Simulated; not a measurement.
# Nb3Ga2: a trial structure relaxed, part 2 of 2

Where does Nb3Ga2 go from the start given, A-type sesquioxide type (P-3m1, No. 164)?

DFT PBE, scalar-relativistic, plane waves, PAW. The steps go on from the part before.

### Step 4. Relaxing cell and atoms

The input, input.yaml:

```yaml
crystal:
  lattice:
    - [4.395213948, 0.0, 0.0]
    - [-2.197606974, 3.806366934, 0.0]
    - [0.0, 0.0, 5.5112398385]
  atoms:
    - { symbol: Nb, position: [0.0, 0.0, 0.0] }
    - { symbol: Nb, position: [0.3333333333, 0.6666666667, 0.6592627137] }
    - { symbol: Nb, position: [0.6666666667, 0.3333333333, 0.3407372863] }
    - { symbol: Ga, position: [0.3333333333, 0.6666666667, 0.1773553866] }
    - { symbol: Ga, position: [0.6666666667, 0.3333333333, 0.8226446134] }
basis:
  ecutwfc: 420
kpoints:
  mp_grid: { grid: [12, 12, 8] }
hamiltonian:
  xc: pbe
scf:
  occupations: { method: gaussian, width: 0.1 }
output:
  forces: true
  stress: true
  eigenvalues: true
relax:
  adjacent_minimum: "off"
  f_tol: 0.01
  max_steps: 80
  cell: { stress_tol: 0.05 }
```

Started as:

```sh
$ dft run input.yaml --threads 1 --pin off --max-ram 2560MiB --backend cpu --events-out ev --progress --plain --runs-dir out
```

The program printed, shortened:

```text
Warning: RAYON_NUM_THREADS=1 ignored (pool sized by the plan → 1); use --threads N
[...]
Pseudopotentials: kind: paw
Pseudopotential: Nb, paw, valence charge 13, recommended cutoff 420 eV (normal), Nb.paw
Pseudopotential: Ga, paw, valence charge 13, recommended cutoff 420 eV (normal), Ga.paw
Functional definition: PBE
[...]
Crystal: 5 atoms, lattice volume = 92.202 Å³
Basis set: ecut = 420 eV, 1825 PW (Γ), exchange–correlation on 60×60×80 points (8 copies of the dense FFT grid, shifted against one another)
Bands: 39, of which v1, the nominal top of the filled ones, is band 33 counted from 1 (32 counted from 0)
Symmetry: 12 space group operations
Space group: P-3m1 (ITA 164), of the structure as read, at distance tolerance 4.5e-5 Å
k-points: 131 of 1152
[...]
SCF iter   1: F=—  HF=-21222.101599 eV  |F-HF|=—  |Δ(HF+E_count)|=         —  Δρ=5.18e-3  dr2=3.84e-2  ethr=1.77e-3  ⟨swp⟩=5.6  Hψ=20238  notcnv=0
[...]
       -0.000000      -0.000000       0.008987
  P = ⅓ Tr σ = -0.0040 GPa (-0.040 kbar)
--- Band table (eV; the first three rows and the last of 131) ---
[...]
--- Relaxed structure (4 steps of the walk, 3 accepted, 1 SCFs on fresh bases) ---
  F+E_penalty+E_count = -21222.09673463 eV   max|allowed force component| = 9.412e-4 eV/Å   (the final SCF, on the basis selected at the relaxed cell)
  cell:  # Å, volume = 92.3573 Å³
    - [4.396198575973661, 2.498307632335888e-34, 4.752258965773374e-19]
    - [-2.1980992879868304, 3.8072196468741635, -2.3761294828866934e-19]
    - [5.958945171959104e-19, 0.0, 5.5180562062734415]
  atoms:
    - { symbol: Nb, position: [3.1579731620365504e-35, -7.589638536323276e-36, -5.795634610449096e-70] }
    - { symbol: Nb, position: [0.33333333333333337, 0.6666666666666667, 0.658831912055115] }
    - { symbol: Nb, position: [0.6666666666666667, 0.33333333333333337, 0.34116808794488485] }
    - { symbol: Ga, position: [0.33333333333333337, 0.6666666666666667, 0.17786802036797525] }
    - { symbol: Ga, position: [0.6666666666666667, 0.33333333333333337, 0.8221319796320246] }
```

Wall time 2.5 min (1 thread of Arm Neoverse V1, shared host); peak memory 0.6 GiB.

Step by step:

```csv
step,E - E(step 1) (eV/cell),largest force component (eV/Å),pressure (GPa),volume (Å³)
1,0.0000,0.0452,0.22,92.20
2,0.0004,0.0704,-0.33,92.57
3,-0.0003,0.0017,-0.01,92.36
4,-0.0003,0.0009,0.00,92.36
5,-0.0003,0.0009,0.00,92.36
```

Step 1 is the start. Step 5 repeats the geometry before it on a plane-wave basis chosen anew for that cell, so its energy need not be comparable with the rows above. Step 2 was tried and not accepted.

|  | before | after | change |
| --- | --- | --- | --- |
| a (Å) | 4.395 | 4.396 | 0.0 % |
| b (Å) | 4.395 | 4.396 | 0.0 % |
| c (Å) | 5.511 | 5.518 | +0.1 % |
| volume (Å³/atom) | 18.44 | 18.47 | +0.2 % |
| shortest distance (Å) | 2.656 | 2.654 | -0.1 % |
| space group (0.01 Å) | P-3m1 | P-3m1 | same |

Forces and stress were held to the start's 12 operations: a distortion of lower symmetry was not tested.

### Step 5. Results

This closing draws on all 2 parts. Changes of volume or cell count from the first structure of part 1.

Formation energies count from the elements, computed with the same settings in runs not shown here.

```
                          quantity                                                                       value
                              cell  a = 4.396 Å, b = 4.396 Å, c = 5.518 Å, α = 90.00°, β = 90.00°, γ = 120.00°
                       space group                                                             P-3m1 (No. 164)
                            volume                                                               18.47 Å³/atom
                   gap on the mesh                                                                none (metal)
formation energy from the elements                                                              +0.161 eV/atom
```

The space group stayed P-3m1, and from the first guess the volume went from 16.60 to 18.47 Å³/atom. The formation energy of +0.16 eV/atom is positive, so the elements lie lower than this structure; another structure of the compound can lie lower.
